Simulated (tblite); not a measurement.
# GFN2-xTB run of AlNH3SF (SMILES [NH2][Al]([F])[SH])

Aim: the vertical singlet–triplet gap of AlNH3SF at GFN2-xTB, from 2 runs. 

Program for the calculation: tblite 0.8.0.

30 further runs of the same task are left out: 30 set aside as unsound or not needed.

## Step 1: Starting point

AlNH3SF has 7 atoms, charge 0, and is taken as a singlet. SMILES: `[NH2][Al]([F])[SH]`. Geometry: relaxed at PBE0-D4/def2-TZVP. This is one conformer, not always the lowest.

Bond lengths: N1–Al2 1.752 Å, Al2–F3 1.648 Å, Al2–S4 2.172 Å, N1–H5 1.007 Å, N1–H6 1.006 Å, S4–H7 1.345 Å. Angles: N1–Al2–F3 119.4°, N1–Al2–S4 121.8°, F3–Al2–S4 118.8°, Al2–N1–H5 124.5°, Al2–N1–H6 124.8°, Al2–S4–H7 91.8°, H5–N1–H6 110.7°.

## Step 2: Energy and forces at GFN2-xTB

calc.py reads:

```python
# GFN2-xTB energy and gradient with ASE
import json
import numpy as np
from ase import Atoms
from tblite.ase import TBLite
from ase.units import kcal, mol as mol_
from ase.units import Debye

atoms = Atoms(
    symbols=["N", "Al", "F", "S", "H", "H", "H"],
    positions=[
        [-0.857100, 0.816800, 0.836500],
        [0.369600, -0.126100, 0.014800],
        [1.871900, -0.254700, 0.680200],
        [-0.032400, -1.136900, -1.865300],
        [-0.715300, 1.300000, 1.708000],
        [-1.797600, 0.950100, 0.504500],
        [1.222000, -1.617300, -1.924400],
    ],
)
start = atoms.get_positions()

atoms.calc = TBLite(
    method="GFN2-xTB",
    charge=0,
    accuracy=0.1,
    spin_polarization=1.0,
    verbosity=0,
)
print(f"Potential energy: {atoms.get_potential_energy() / (kcal / mol_):.6f} kcal/mol")
print(f"Dipole: {np.linalg.norm(atoms.get_dipole_moment()) / Debye:.4f} D")
for a, q in zip(atoms, atoms.get_charges()):
    print(f"{a.symbol}{a.index + 1} {q:+.4f}")
print("Forces (eV/angstrom):")
for a, F in zip(atoms, atoms.get_forces()):
    print(f"{a.symbol:<2} {F[0]:11.6f} {F[1]:11.6f} {F[2]:11.6f}")
json.dump(dict(energy=atoms.get_potential_energy(), forces=atoms.get_forces().tolist(), dipole=atoms.get_dipole_moment().tolist(), charges=atoms.get_charges().tolist(),
               symbols=atoms.get_chemical_symbols(), start=start.tolist(), final=atoms.positions.tolist()), open("results.json", "w"))
```

Started as:

```bash
$ python calc.py
```

What it wrote:

```text
Potential energy: -8558.155693 kcal/mol
Dipole: 1.6088 D
N1 -0.4071
Al2 +0.4053
F3 -0.2718
S4 -0.2854
H5 +0.1839
H6 +0.1816
H7 +0.1935
Forces (eV/angstrom):
N    -0.123388    0.056725    0.020476
Al    0.184118   -0.065269    0.001595
F     0.143069   -0.048975    0.003099
S     0.217489   -0.189435   -0.184276
H    -0.067252    0.091567    0.109831
H    -0.132261    0.075580    0.046406
H    -0.221774    0.079807    0.002868
```

Run time: 0.31 s. Hardware: 1 thread of Intel Xeon at 2.70GHz, shared host.

## Step 3: The triplet at the same level

molecule.xyz reads:

```xyz
7

N     -0.857100     0.816800     0.836500
Al     0.369600    -0.126100     0.014800
F      1.871900    -0.254700     0.680200
S     -0.032400    -1.136900    -1.865300
H     -0.715300     1.300000     1.708000
H     -1.797600     0.950100     0.504500
H      1.222000    -1.617300    -1.924400
```

calc.py reads:

```python
"""GFN2-xTB energy and gradient with ASE"""
import json
import numpy as np
from ase.io import read
from tblite.ase import TBLite
from ase.units import kJ, mol as mol_
from ase.units import Debye

system = read("molecule.xyz")
start = system.get_positions()

system.calc = TBLite(
    method="GFN2-xTB",
    multiplicity=3,
    accuracy=0.1,
    spin_polarization=1.0,
)
print(f"E: {system.get_potential_energy() / (kJ / mol_):.6f} kJ/mol")
print(f"Dipole: {np.linalg.norm(system.get_dipole_moment()) / Debye:.4f} D")
print("Charges:", np.round(system.get_charges(), 4))
print("Forces (eV/angstrom):")
for a, F in zip(system, system.get_forces()):
    print(f"{a.symbol:<2} {F[0]:11.6f} {F[1]:11.6f} {F[2]:11.6f}")
json.dump(dict(energy=system.get_potential_energy(), forces=system.get_forces().tolist(), dipole=system.get_dipole_moment().tolist(), charges=system.get_charges().tolist(),
               symbols=system.get_chemical_symbols(), start=start.tolist(), final=system.positions.tolist()), open("results.json", "w"))
```

Started as:

```bash
$ python calc.py
```

What it wrote:

```text
------------------------------------------------------------
  cycle        total energy    energy error   density error
------------------------------------------------------------
      1     -13.34463387919  -1.3436617E+01   5.8220344E-01
      2     -13.32550821710   1.9125662E-02   3.5878260E-01
      3     -13.35590410661  -3.0395890E-02   3.1689210E-01
      4     -13.43955291179  -8.3648805E-02   1.5579289E-01
      5     -13.45802943816  -1.8476526E-02   1.2050285E-01
      6     -13.45854412361  -5.1468545E-04   1.1864430E-01
      7     -13.37774630417   8.0797819E-02   1.6829678E-01
      8     -13.44673907423  -6.8992770E-02   9.4468306E-02
      9     -13.48153188434  -3.4792810E-02   4.6734472E-02
     10     -13.39065213965   9.0879745E-02   1.5573561E-01
     11     -13.47152468987  -8.0872550E-02   5.3166667E-02
     12     -13.47540155761  -3.8768677E-03   4.5789472E-02
     13     -13.47845565401  -3.0540964E-03   4.0862581E-02
     14     -13.47703157860   1.4240754E-03   4.2705061E-02
     15     -13.47818184282  -1.1502642E-03   3.7190923E-02
     16     -13.48156462464  -3.3827818E-03   2.0040178E-02
     17     -13.48244031213  -8.7568749E-04   8.4862650E-03
     18     -13.48252897757  -8.8665445E-05   3.8061532E-03
     19     -13.48255603862  -2.7061046E-05   1.1133065E-03
     20     -13.48256029886  -4.2602439E-06   4.2728167E-04
     21     -13.48255980071   4.9815348E-07   5.2486543E-04
     22     -13.48256089829  -1.0975775E-06   8.8478855E-05
     23     -13.48256074199   1.5629341E-07   2.2993596E-04
     24     -13.48256083240  -9.0402660E-08   1.6087226E-04
     25     -13.48256092503  -9.2629339E-08   8.7473008E-06
     26     -13.48256092282   2.2101840E-09   2.5221124E-05
     27     -13.48256092522  -2.3990978E-09   3.6070552E-06
     28     -13.48256092525  -3.3560710E-11   1.5889164E-06
------------------------------------------------------------

 total:                                   0.017 sec
E: -35398.458839 kJ/mol
Dipole: 2.5957 D
Charges: [-0.3485  0.2863 -0.3383 -0.1311  0.1781  0.18    0.1734]
Forces (eV/angstrom):
N    -1.559547    1.051649    0.804500
Al    1.752017    0.105639    1.190172
F     0.945668   -0.173185    0.267859
S    -0.724323   -1.447637   -2.779360
H    -0.092848    0.090364    0.094315
H    -0.337982    0.209714    0.144655
H     0.017014    0.163456    0.277858
```

Run time: 0.9 s. Hardware: 1 thread of Intel Xeon at 2.70GHz, shared host.

## Step 4: Outcome

At GFN2-xTB:

| quantity | value |
| --- | --- |
| singlet: total energy | -13.63829 Eh |
| singlet: dipole moment | 1.61 D |
| singlet: largest force on an atom | 0.342 eV/Å |
| triplet: total energy | -13.48256 Eh |
| triplet: dipole moment | 2.60 D |
| triplet: largest force on an atom | 3.216 eV/Å |
| vertical energy of the triplet above the singlet | 4.238 eV |

What this shows: At this shape the triplet lies 4.24 eV (98 kcal/mol) above the singlet. The largest force (singlet) is 0.34 eV/Å: the shape isn't a stationary point for this species at this level.
